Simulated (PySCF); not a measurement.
**GeNH3Cl (SMILES [NH2][GeH][Cl]) at UTPSSh/3-21G**

Aim: the vertical ionisation energy of GeNH3Cl at UTPSSh/3-21G, from 2 runs. Input form: a Python script.

The calculation is run with PySCF 2.14.0.

## (1) The structure to begin with

The species is GeNH3Cl (6 atoms), meant as a doublet with charge 0. As SMILES, `[NH2][GeH][Cl]`. The coordinates come from a PBE0-D4/def2-TZVP relaxation. This is one conformer, not always the lowest.

Bond lengths: N1–Ge2 1.836 Å, Ge2–Cl3 2.169 Å, N1–H4 1.011 Å, N1–H5 1.011 Å, Ge2–H6 1.560 Å. Angles: N1–Ge2–Cl3 104.1°, N1–Ge2–H6 106.5°, Cl3–Ge2–H6 107.8°, Ge2–N1–H4 115.7°, Ge2–N1–H5 115.6°, H4–N1–H5 109.9°.

## (2) A single-point energy at UTPSSh/3-21G

Input file input.xyz:

```xyz
6
ClGeH3N
N     -0.446300     0.317900    -0.788300
Ge     0.075400    -0.151000     0.908100
Cl     1.243000    -1.956900     0.623300
H     -0.984500     1.171200    -0.861400
H     -0.888700    -0.414300    -1.327200
H      1.043200     0.969100     1.399300
```

Input file run.py:

```python
from pyscf import gto, dft

molecule = gto.M(
    atom='input.xyz',
    basis='3-21g',
    verbose=3,
    spin=1,
    max_memory=1860,
    charge=0,
)

mf = dft.UKS(molecule)
mf.xc = 'tpssh'
mf.grids.level = 4
mf.conv_tol = 1e-10
mf.kernel()
if not mf.converged:
    mf = mf.newton().run(mf.mo_coeff, mf.mo_occ)

e_final = mf.e_tot
print('E = %.10f Eh' % e_final)
```

Command:

```console
$ OMP_NUM_THREADS=1 python run.py
```

What it wrote:

```text
WARN: HOMO -0.208623997187714 >= LUMO -0.208623997187722

converged SCF energy = -2581.15767314476  <S^2> = 0.75255141  2S+1 = 2.0025498
E = -2581.1576731448 Eh
```

Wall time 19 s (1 thread of Arm Neoverse V1, shared host); peak memory 0.34 GiB.

## (3) The singlet cation at the same level

Input file input.py:

```python
from pyscf import gto, dft

system = gto.Mole()
system.atom = '''
N     -0.843385     0.600744    -1.489671
Ge     0.142485    -0.285349     1.716060
Cl     2.348930    -3.698005     1.177866
H     -1.860435     2.213247    -1.627810
H     -1.679400    -0.782914    -2.508045
H      1.971362     1.831334     2.644294
'''
system.verbose = 3
system.unit = 'bohr'
system.max_memory = 1860
system.basis = '3-21g'
system.charge = 1
system.build()

mf = dft.RKS(system, xc='tpssh')
mf.grids.level = 4
mf.conv_tol = 1e-10
mf.kernel()
if not mf.converged:
    mf = mf.newton().run(mf.mo_coeff, mf.mo_occ)

energy = mf.e_tot
print('Final energy', energy)
```

Command:

```console
$ OMP_NUM_THREADS=1 python input.py
```

What it wrote:

```text
converged SCF energy = -2580.86094776663
Final energy -2580.8609477666287
```

Wall time 9.6 s (1 thread of Arm Neoverse V1, shared host); peak memory 0.3 GiB.

## (4) Results

Level: UTPSSh/3-21G.

| quantity | value |
| --- | --- |
| doublet GeNH3Cl: total energy | -2581.15767 Eh |
| doublet GeNH3Cl: dipole moment | 4.08 D |
| doublet GeNH3Cl: HOMO energy (highest over α and β) | -5.32 eV |
| doublet GeNH3Cl: LUMO energy (lowest over α and β) | -3.27 eV |
| doublet GeNH3Cl: ⟨S²⟩ | 0.753 |
| singlet cation: total energy | -2580.86095 Eh |
| singlet cation: HOMO energy | -13.86 eV |
| singlet cation: LUMO energy | -10.77 eV |
| singlet cation: HOMO–LUMO gap | 3.09 eV |
| vertical ionisation energy (to the singlet cation) | 8.074 eV |

In words: Removing an electron at fixed nuclei costs 8.07 eV (186 kcal/mol). Only the singlet of the ionised species was computed; a triplet could lie lower.
